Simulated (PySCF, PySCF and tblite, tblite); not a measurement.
# C₄H₇NSe: a path driven as rotation about a bond, and NMR exchange

Aim: the barrier and rate of rotation about a bond in C₄H₇NSe (`C=CN(C)C=[Se]`), and what it does to NMR lines.

Programs: PySCF 2.14.0 with density-fitted response routines of our own, and tblite 0.8.0. All values are computed, except where a source is named. Atoms count from 0 throughout.

### 1 The starting structure

13 atoms, charge 0, multiplicity 1; geometry from: force field or distance geometry start.

Bonds of the start (Å): C0–C1 1.33, C0–H6 1.08, C0–H7 1.08, C1–H8 1.08, C1–N2 1.39, C3–H10 1.09, C3–H11 1.12, C3–H9 1.10, C4–H12 1.08, C4–Se5 1.73, N2–C3 1.45, N2–C4 1.44.

### 2 GFN2-xTB relaxation, start minimum

What the job is given:

```
{"job": {"xc": "GFN2-xTB", "basis": "xTB", "kind": "relax"}, "charge": 0, "multiplicity": 1}
C      1.868000    -0.808300     0.247700
C      0.819800    -0.527100    -0.521600
N     -0.373100     0.037200    -0.075100
C     -0.483000     1.486400    -0.024600
C     -1.516600    -0.757400     0.310400
Se    -2.443000    -1.420300    -0.986700
H      1.907300    -0.617400     1.310000
H      2.742200    -1.244300    -0.207000
H      0.921000    -0.774500    -1.568500
H     -1.178000     1.827600    -0.808900
H      0.471100     2.012900    -0.010600
H     -0.977600     1.700900     0.962600
H     -1.762600    -0.915200     1.354400
```

Command:

```sh
> OMP_NUM_THREADS=1 python ens_run.py task.json out
```

One launch serves the whole session.

Output:

```text
step      E/eV     max force
  0    -493.59456    2.594
  1    -493.75322    0.872
  2    -493.81977    0.939
  3    -493.89105    0.980
  4    -493.96304    0.574
  5    -493.99258    0.498
  6    -494.02409    0.581
  7    -494.05736    0.766
  8    -494.12449    0.825
  9    -494.18536    0.876
 10    -494.24018    0.886
 11    -494.32789    0.952
 12    -494.38150    0.852
 13    -494.46848    0.733
 14    -494.53915    0.626
 15    -494.58369    1.104
 16    -494.62186    0.920
 17    -494.66412    0.637
 18    -494.72700    0.592
 19    -494.77666    0.605
 20    -494.82952    0.555
 21    -494.87407    0.451
 22    -494.90179    0.375
 23    -494.91613    0.391
 24    -494.92822    0.408
 25    -494.94021    0.295
 26    -494.94971    0.183
 27    -494.95330    0.203
 28    -494.95923    0.199
 29    -494.96311    0.176
 30    -494.96617    0.174
 31    -494.96878    0.186
 32    -494.97256    0.177
 33    -494.97674    0.147
 34    -494.97987    0.148
 35    -494.98209    0.127
 36    -494.98438    0.136
 37    -494.98687    0.129
 38    -494.98936    0.106
 39    -494.99144    0.101
 40    -494.99348    0.129
 41    -494.99628    0.153
 42    -494.99980    0.136
 43    -495.00296    0.116
 44    -495.00517    0.130
 45    -495.00682    0.117
 46    -495.00891    0.126
 47    -495.01231    0.160
 48    -495.01680    0.224
 49    -495.02207    0.264
 50    -495.02882    0.273
 51    -495.03780    0.338
 52    -495.04682    0.467
 53    -495.05239    0.556
 54    -495.06545    0.387
 55    -495.07278    0.218
 56    -495.07912    0.202
 57    -495.08307    0.244
 58    -495.08797    0.182
 59    -495.09419    0.178
 60    -495.09815    0.222
 61    -495.10327    0.204
 62    -495.11025    0.248
 63    -495.11880    0.348
 64    -495.12650    0.243
 65    -495.13132    0.258
 66    -495.13653    0.198
 67    -495.14001    0.186
 68    -495.14607    0.142
 69    -495.14876    0.146
 70    -495.15039    0.098
 71    -495.15153    0.095
 72    -495.15337    0.089
 73    -495.15594    0.107
 74    -495.15868    0.111
 75    -495.16080    0.114
 76    -495.16117    0.238
 77    -495.16345    0.090
 78    -495.16451    0.076
 79    -495.16673    0.115
 80    -495.16823    0.131
 81    -495.16978    0.126
 82    -495.17125    0.087
 83    -495.17227    0.100
 84    -495.17313    0.077
 85    -495.17388    0.062
 86    -495.17451    0.081
 87    -495.17513    0.078
 88    -495.17572    0.055
 89    -495.17616    0.042
 90    -495.17634    0.036
 91    -495.17653    0.036
 92    -495.17671    0.036
 93    -495.17692    0.037
 94    -495.17713    0.041
 95    -495.17736    0.041
 96    -495.17765    0.045
 97    -495.17800    0.046
 98    -495.17842    0.066
 99    -495.17897    0.073
100    -495.17944    0.113
101    -495.18070    0.109
102    -495.18216    0.113
103    -495.18378    0.114
104    -495.18443    0.088
105    -495.18525    0.061
106    -495.18621    0.089
107    -495.18702    0.081
108    -495.18808    0.097
109    -495.19106    0.161
110    -495.19329    0.199
111    -495.19644    0.302
112    -495.20332    0.382
113    -495.21018    0.360
114    -495.21338    0.353
115    -495.22128    0.203
116    -495.22535    0.205
117    -495.23019    0.215
118    -495.23239    0.221
119    -495.23376    0.105
120    -495.23486    0.098
121    -495.23598    0.133
122    -495.23693    0.122
123    -495.23826    0.109
124    -495.23917    0.097
125    -495.23978    0.067
126    -495.24027    0.055
127    -495.24086    0.044
128    -495.24124    0.055
129    -495.24156    0.049
130    -495.24187    0.061
131    -495.24209    0.036
132    -495.24226    0.026
133    -495.24234    0.026
134    -495.24242    0.015
135    -495.24245    0.015
136    -495.24246    0.012
137    -495.24247    0.008
138    -495.24247    0.007
139    -495.24248    0.005
140    -495.24248    0.004
141    -495.24248    0.001
```

Relaxing gained 1.648 eV and moved the atoms by 1.08 Å on average (rms).

### 3 Relaxed scan, rotation

What the job is given:

```
{"job": {"xc": "GFN2-xTB", "basis": "xTB", "coordinate": [["t", [5, 4, 2, 1], 0.25], ["t", [5, 4, 2, 3], 0.25], ["t", [12, 4, 2, 1], 0.25], ["t", [12, 4, 2, 3], 0.25]], "kind": "drive"}, "charge": 0, "multiplicity": 1}
C      1.911683    -0.324348    -0.302092
C      0.665048    -0.771799    -0.380817
N     -0.472654    -0.080534     0.005629
C     -0.314756     1.249979     0.547358
C     -1.693743    -0.614500    -0.111529
Se    -2.141227    -2.215893    -0.740947
H      2.181057     0.644462     0.078482
H      2.721676    -0.947946    -0.631728
H      0.450831    -1.756009    -0.772574
H      0.163696     1.899176    -0.188795
H      0.305574     1.217100     1.445322
H     -1.286294     1.665817     0.805330
H     -2.495281     0.034982     0.228634
```

Output:

```text
point  coordinate     E/eV
  0     14.300     -495.20671
  1     28.700     -495.10069
  2     43.100     -494.92287
  3     57.700     -494.68586
  4     72.800     -494.42458
  5     89.800     -494.23416
  6    107.100     -494.41561
  7    122.300     -494.68094
  8    137.100     -494.93138
  9    151.500     -495.12732
 10    165.700     -495.24776
 11    180.000     -495.28526
```

The highest point is number 5, 22.4 kcal/mol above the first.

### 4 Nudged elastic band, leg 1

Changed since step 3:

```diff
@@ -1,2 +1,2 @@
-{"job": {"xc": "GFN2-xTB", "basis": "xTB", "coordinate": [["t", [5, 4, 2, 1], 0.25], ["t", [5, 4, 2, 3], 0.25], ["t", [12, 4, 2, 1], 0.25], ["t", [12, 4, 2, 3], 0.25]], "kind": "drive"}, "charge": 0, "multiplicity": 1}
+{"job": {"xc": "GFN2-xTB", "basis": "xTB", "kind": "neb"}, "charge": 0, "multiplicity": 1}
 C      1.911683    -0.324348    -0.302092
```

Output:

```text
image   E - E0 / eV
  0       0.0000
  1       0.1735
  2       0.6307
  3       1.0072
  4       0.4642
  5       0.0488
  6      -0.0465
```

The highest point is number 3, 23.2 kcal/mol above the first.

### 5 Saddle search, leg 1

What the job is given:

```
{"job": {"xc": "GFN2-xTB", "basis": "xTB", "kind": "saddle"}, "charge": 0, "multiplicity": 1}
C      1.947463    -0.260012    -0.411234
C      0.693605    -0.672599    -0.566047
N     -0.429279    -0.076051    -0.037652
C     -0.335122     1.122908     0.762752
C     -1.684375    -0.609437    -0.301576
Se    -2.502915    -1.790974     0.710619
H      2.215547     0.607820     0.161347
H      2.750620    -0.802495    -0.872634
H      0.469163    -1.564995    -1.135134
H      0.174445     1.913433     0.204078
H      0.215990     0.930127     1.687181
H     -1.338690     1.462944     1.012233
H     -2.176452    -0.260670    -1.213933
```

Output:

```text
step      E/eV     max force
  0    -494.23526   0.0525
  1    -494.23493   0.1654
  2    -494.23536   0.0421
  3    -494.23568   0.0865
  4    -494.23573   0.0158
  5    -494.23599   0.0269
  6    -494.23636   0.0075
  7    -494.23764   0.0256
  8    -494.23682   0.0097
  9    -494.23745   0.0130
 10    -494.23815   0.0151
 11    -494.23882   0.0152
 12    -494.24006   0.0194
 13    -494.24134   0.0201
 14    -494.24269   0.0187
 15    -494.24484   0.0295
 16    -494.24701   0.0228
 17    -494.24982   0.0523
 18    -494.24821   0.0155
 19    -494.24982   0.0216
 20    -494.25136   0.0249
 21    -494.25283   0.0158
 22    -494.25461   0.0324
 23    -494.25612   0.0362
 24    -494.25727   0.0297
 25    -494.25799   0.0650
 26    -494.25772   0.0120
 27    -494.25815   0.0188
 28    -494.25829   0.0152
 29    -494.25830   0.0014
lowest wavenumbers (cm-1): -389.3 74.3 160.9 183.6 209.4 303.2
```

Point group C1; 1 imaginary mode, 389i cm⁻¹, carried by H12, C4, C1, C3. Steps downhill from it reached both ends.

### 6 Saddle search, other pyramid

What the job is given:

```
{"job": {"xc": "GFN2-xTB", "basis": "xTB", "kind": "saddle"}, "charge": 0, "multiplicity": 1}
C      0.319523     2.395369    -0.293832
C     -0.528950     1.438559     0.060551
N     -0.466441     0.099043    -0.296359
C      0.476842    -0.314151    -1.315334
C     -1.665105    -0.617471    -0.275346
Se    -2.146426    -1.803094     0.934182
H      1.144511     2.237682    -0.963220
H      0.207560     3.385601     0.106468
H     -1.350788     1.650618     0.732461
H      1.477010    -0.009673    -1.011272
H      0.245022     0.122448    -2.293957
H      0.448753    -1.400356    -1.396277
H     -2.346473    -0.391963    -1.096353
```

Output:

```text
step      E/eV     max force
  0    -494.24945   0.4340
  1    -494.26312   0.0150
  2    -494.26321   0.0127
  3    -494.26322   0.0014
lowest wavenumbers (cm-1): -400.5 89.7 162.8 175.7 209.7 269.7
```

Point group C1; 1 imaginary mode, 400i cm⁻¹, carried by H12, C4. Steps downhill from it reached both ends.

### 7 Shieldings, start: PBE0/pcSseg-1

What the job is given:

```
{"job": {"kind": "nmr", "xc": "PBE0", "basis": "pcSseg-1", "pop": false}, "charge": 0, "multiplicity": 1}
C      1.911683    -0.324348    -0.302092
C      0.665048    -0.771799    -0.380817
N     -0.472654    -0.080534     0.005629
C     -0.314756     1.249979     0.547358
C     -1.693743    -0.614500    -0.111529
Se    -2.141227    -2.215893    -0.740947
H      2.181057     0.644462     0.078482
H      2.721676    -0.947946    -0.631728
H      0.450831    -1.756009    -0.772574
H      0.163696     1.899176    -0.188795
H      0.305574     1.217100     1.445322
H     -1.286294     1.665817     0.805330
H     -2.495281     0.034982     0.228634
```

Output:

```text
coarse grid: 50480 points
cycle   1  E = -2612.0286158565  dE = -1.554e-01  |g| = 7.256e-01  |ddm| = 3.365e+00
cycle   2  E = -2611.8880299495  dE =  1.406e-01  |g| = 8.679e-01  |ddm| = 1.435e+00
cycle   3  E = -2612.0436849215  dE = -1.557e-01  |g| = 4.380e-01  |ddm| = 1.303e+00
cycle   4  E = -2612.0900841418  dE = -4.640e-02  |g| = 4.923e-02  |ddm| = 4.402e-01
cycle   5  E = -2612.0903805986  dE = -2.965e-04  |g| = 1.674e-02  |ddm| = 5.692e-02
cycle   6  E = -2612.0904547222  dE = -7.412e-05  |g| = 5.298e-03  |ddm| = 2.876e-02
cycle   7  E = -2612.0904631771  dE = -8.455e-06  |g| = 2.056e-03  |ddm| = 7.437e-03
final grid: 106504 points
cycle   8  E = -2612.0904296530  dE =  1.567e-06  |g| = 3.226e-03  |ddm| = 4.429e-03
cycle   9  E = -2612.0904240849  dE =  5.568e-06  |g| = 5.630e-03  |ddm| = 7.089e-03
cycle  10  E = -2612.0904321657  dE = -8.081e-06  |g| = 7.913e-04  |ddm| = 4.886e-03
cycle  11  E = -2612.0904323085  dE = -1.428e-07  |g| = 9.518e-05  |ddm| = 7.306e-04
cycle  12  E = -2612.0904323116  dE = -3.093e-09  |g| = 1.359e-05  |ddm| = 1.361e-04
cycle  13  E = -2612.0904323116  dE = -2.456e-11  |g| = 1.393e-06  |ddm| = 1.046e-05
converged SCF energy = -2612.0904323116

GIAO shielding tensors (ppm)
atom      isotropic    diamagn.    paramagn.     s11        s22        s33       span
  0 C       84.314     256.018    -171.704     -9.501     89.689    172.754    182.255
  1 C       46.938     252.591    -205.652    -72.798     64.142    149.471    222.269
  2 N       68.084     331.455    -263.371    -88.070    102.114    190.207    278.277
  3 C      143.615     247.982    -104.366    119.477    129.131    182.239     62.761
  4 C      -25.818     251.689    -277.506   -205.821     25.270    103.098    308.920
  5 Se     831.045    2999.334   -2168.289   -352.090    780.479   2064.745   2416.835
  6 H       26.829      32.471      -5.642     24.249     24.711     31.526      7.278
  7 H       26.715      29.237      -2.523     24.498     25.659     29.987      5.489
  8 H       22.865      30.736      -7.870     16.516     21.112     30.969     14.453
  9 H       28.330      30.714      -2.384     24.852     26.226     33.911      9.059
 10 H       28.331      30.719      -2.388     24.853     26.230     33.910      9.058
 11 H       28.395      30.582      -2.187     24.724     28.044     32.418      7.694
 12 H       21.868      29.711      -7.843     15.790     17.075     32.739     16.949
```

Run time: 15 s. Hardware: 1 thread of AMD EPYC 7B13, shared host; peak memory 0.82 GiB.

This run: HOMO -5.83 eV, LUMO -1.60 eV; dipole 4.57 D.

### 8 Shieldings: PBE0/pcSseg-1

What the job is given:

```
{"job": {"kind": "nmr", "xc": "PBE0", "basis": "pcSseg-1", "pop": false}, "charge": 0, "multiplicity": 1}
C      0.312657     2.396486    -0.295820
C     -0.529719     1.436809     0.065672
N     -0.467419     0.098536    -0.294727
C      0.476787    -0.322143    -1.308209
C     -1.679174    -0.598704    -0.297997
Se    -2.097536    -1.787886     0.915597
H      1.130085     2.241311    -0.975251
H      0.208225     3.383982     0.113114
H     -1.339818     1.642430     0.753689
H      1.476011    -0.014405    -1.004019
H      0.251113     0.103556    -2.293750
H      0.451518    -1.409485    -1.375364
H     -2.377693    -0.377875    -1.111222
```

Output:

```text
coarse grid: 50480 points
cycle   1  E = -2611.9923998268  dE = -1.969e-01  |g| = 7.430e-01  |ddm| = 3.395e+00
cycle   2  E = -2611.9005183145  dE =  9.188e-02  |g| = 7.703e-01  |ddm| = 1.049e+00
cycle   3  E = -2611.9927951624  dE = -9.228e-02  |g| = 4.562e-01  |ddm| = 1.052e+00
cycle   4  E = -2612.0469766886  dE = -5.418e-02  |g| = 8.584e-02  |ddm| = 4.802e-01
cycle   5  E = -2612.0484498847  dE = -1.473e-03  |g| = 2.305e-02  |ddm| = 1.055e-01
cycle   6  E = -2612.0485883656  dE = -1.385e-04  |g| = 8.182e-03  |ddm| = 2.859e-02
cycle   7  E = -2612.0486039911  dE = -1.563e-05  |g| = 2.393e-03  |ddm| = 7.649e-03
cycle   8  E = -2612.0486052068  dE = -1.216e-06  |g| = 5.512e-04  |ddm| = 2.088e-03
final grid: 106504 points
cycle   9  E = -2612.0485976973  dE =  1.841e-07  |g| = 1.049e-03  |ddm| = 2.150e-03
cycle  10  E = -2612.0485964665  dE =  1.231e-06  |g| = 2.369e-03  |ddm| = 3.262e-03
cycle  11  E = -2612.0485979769  dE = -1.510e-06  |g| = 2.599e-04  |ddm| = 2.337e-03
cycle  12  E = -2612.0485979915  dE = -1.455e-08  |g| = 2.497e-05  |ddm| = 1.995e-04
cycle  13  E = -2612.0485979917  dE = -1.655e-10  |g| = 8.585e-06  |ddm| = 3.213e-05
converged SCF energy = -2612.0485979917

GIAO shielding tensors (ppm)
atom      isotropic    diamagn.    paramagn.     s11        s22        s33       span
  0 C       99.121     255.377    -156.255     11.141    109.975    176.248    165.107
  1 C       43.539     252.639    -209.101    -67.077     60.545    137.148    204.225
  2 N      128.410     329.551    -201.141     72.083    120.814    192.333    120.250
  3 C      150.907     247.779     -96.873    121.053    149.585    182.082     61.029
  4 C      -97.272     253.996    -351.268   -335.148    -69.083    112.415    447.563
  5 Se   -1169.279    2998.719   -4167.998  -4567.870   -768.222   1828.256   6396.126
  6 H       27.586      32.449      -4.863     24.945     25.883     31.932      6.987
  7 H       27.402      29.002      -1.601     25.711     25.999     30.495      4.784
  8 H       25.557      31.058      -5.501     22.654     25.074     28.944      6.290
  9 H       28.352      31.828      -3.477     25.423     26.041     33.591      8.168
 10 H       29.149      30.120      -0.971     25.365     26.676     35.406     10.041
 11 H       28.996      30.579      -1.583     24.615     28.175     34.199      9.584
 12 H       20.500      28.519      -8.018     14.901     18.729     27.871     12.970
```

It took 15 s on 1 thread of AMD EPYC 7B13, shared host; peak memory 0.71 GiB.

In short: HOMO -6.14 eV, LUMO -2.80 eV; dipole 1.64 D.

### 9 Shieldings, end: PBE0/pcSseg-1

What the job is given:

```
{"job": {"kind": "nmr", "xc": "PBE0", "basis": "pcSseg-1", "pop": false}, "charge": 0, "multiplicity": 1}
C      1.915978    -0.091229    -0.548483
C      0.688676    -0.576978    -0.698604
N     -0.442977    -0.141326    -0.027017
C     -0.305675     0.933715     0.925686
C     -1.626975    -0.712929    -0.266438
Se    -3.199482    -0.325823     0.466984
H      2.162928     0.708117     0.125194
H      2.726626    -0.502234    -1.120669
H      0.500158    -1.384041    -1.393523
H      0.071882     1.828402     0.428992
H      0.382450     0.644020     1.720830
H     -1.280652     1.149595     1.358215
H     -1.595277    -1.509642    -1.004718
```

Output:

```text
coarse grid: 50480 points
cycle   1  E = -2612.0294331895  dE = -1.499e-01  |g| = 7.336e-01  |ddm| = 3.361e+00
cycle   2  E = -2611.8821675943  dE =  1.473e-01  |g| = 8.907e-01  |ddm| = 1.418e+00
cycle   3  E = -2612.0467091698  dE = -1.645e-01  |g| = 4.339e-01  |ddm| = 1.285e+00
cycle   4  E = -2612.0920368766  dE = -4.533e-02  |g| = 5.344e-02  |ddm| = 4.341e-01
cycle   5  E = -2612.0923719113  dE = -3.350e-04  |g| = 2.159e-02  |ddm| = 6.613e-02
cycle   6  E = -2612.0925058407  dE = -1.339e-04  |g| = 5.962e-03  |ddm| = 3.335e-02
cycle   7  E = -2612.0925155987  dE = -9.758e-06  |g| = 1.832e-03  |ddm| = 6.173e-03
final grid: 106504 points
cycle   8  E = -2612.0925602241  dE =  1.209e-06  |g| = 2.795e-03  |ddm| = 4.861e-03
cycle   9  E = -2612.0925548029  dE =  5.421e-06  |g| = 5.262e-03  |ddm| = 8.048e-03
cycle  10  E = -2612.0925622344  dE = -7.431e-06  |g| = 8.476e-04  |ddm| = 5.597e-03
cycle  11  E = -2612.0925623915  dE = -1.571e-07  |g| = 7.493e-05  |ddm| = 6.579e-04
cycle  12  E = -2612.0925623933  dE = -1.757e-09  |g| = 2.064e-05  |ddm| = 1.049e-04
cycle  13  E = -2612.0925623933  dE = -8.095e-11  |g| = 1.837e-06  |ddm| = 1.423e-05
converged SCF energy = -2612.0925623933

GIAO shielding tensors (ppm)
atom      isotropic    diamagn.    paramagn.     s11        s22        s33       span
  0 C       86.710     255.922    -169.212      0.819     87.455    171.855    171.036
  1 C       39.912     253.227    -213.315    -59.182     63.642    115.276    174.457
  2 N       61.137     331.150    -270.014    -77.482     77.540    183.352    260.834
  3 C      154.081     248.363     -94.282    130.419    154.709    177.115     46.695
  4 C      -26.344     251.551    -277.894   -197.496     10.886    107.579    305.075
  5 Se     798.998    2998.795   -2199.797   -498.454    871.084   2024.364   2522.817
  6 H       26.996      32.436      -5.440     24.320     24.967     31.701      7.381
  7 H       26.971      29.134      -2.163     25.087     26.207     29.620      4.534
  8 H       24.949      31.867      -6.918     22.149     24.243     28.454      6.304
  9 H       29.076      30.896      -1.819     25.031     26.885     35.313     10.282
 10 H       29.077      30.904      -1.827     25.032     26.885     35.314     10.282
 11 H       25.650      29.343      -3.693     18.284     27.021     31.646     13.362
 12 H       21.683      30.003      -8.320     15.574     17.346     32.128     16.555
```

It took 15 s on 1 thread of AMD EPYC 7B13, shared host; peak memory 0.71 GiB.

Key values: HOMO -5.91 eV, LUMO -1.55 eV; dipole 3.83 D.

### 10 Single-point energy, saddle of leg 1: PBE0/pcSseg-1

What the job is given:

```
{"job": {"kind": "sp", "xc": "PBE0", "basis": "pcSseg-1", "pop": false}, "charge": 0, "multiplicity": 1}
C      1.927520    -0.296451    -0.354631
C      0.674339    -0.595926    -0.672171
N     -0.466441     0.099043    -0.296359
C     -0.357658     1.141120     0.704174
C     -1.665105    -0.617471    -0.275346
Se    -2.146426    -1.803094     0.934182
H      2.196300     0.515047     0.295583
H      2.736201    -0.870214    -0.767144
H      0.454863    -1.430441    -1.325827
H      0.375853     1.872966     0.369719
H     -0.057605     0.745308     1.681600
H     -1.325367     1.632076     0.802573
H     -2.346473    -0.391963    -1.096353
```

Output:

```text
coarse grid: 50480 points
cycle   1  E = -2611.9914158983  dE = -2.034e-01  |g| = 7.444e-01  |ddm| = 3.369e+00
cycle   2  E = -2611.8880278439  dE =  1.034e-01  |g| = 7.978e-01  |ddm| = 1.060e+00
cycle   3  E = -2611.9892016265  dE = -1.012e-01  |g| = 4.700e-01  |ddm| = 1.083e+00
cycle   4  E = -2612.0467642934  dE = -5.756e-02  |g| = 8.803e-02  |ddm| = 4.947e-01
cycle   5  E = -2612.0483241774  dE = -1.560e-03  |g| = 2.376e-02  |ddm| = 1.090e-01
cycle   6  E = -2612.0484706291  dE = -1.465e-04  |g| = 8.676e-03  |ddm| = 2.927e-02
cycle   7  E = -2612.0484881594  dE = -1.753e-05  |g| = 2.265e-03  |ddm| = 7.732e-03
cycle   8  E = -2612.0484893159  dE = -1.156e-06  |g| = 5.821e-04  |ddm| = 2.291e-03
final grid: 106504 points
cycle   9  E = -2612.0484662963  dE =  2.065e-07  |g| = 1.114e-03  |ddm| = 2.115e-03
cycle  10  E = -2612.0484649107  dE =  1.386e-06  |g| = 2.507e-03  |ddm| = 3.325e-03
cycle  11  E = -2612.0484666027  dE = -1.692e-06  |g| = 3.086e-04  |ddm| = 2.447e-03
cycle  12  E = -2612.0484666236  dE = -2.091e-08  |g| = 2.349e-05  |ddm| = 2.430e-04
cycle  13  E = -2612.0484666238  dE = -1.446e-10  |g| = 8.689e-06  |ddm| = 3.000e-05
converged SCF energy = -2612.0484666238
```

Run time: 7 s. Hardware: 1 thread of AMD EPYC 7B13, shared host; peak memory 0.61 GiB.

In short: HOMO -6.10 eV, LUMO -2.85 eV; dipole 1.31 D.

(Continued in part 2 of 2.)
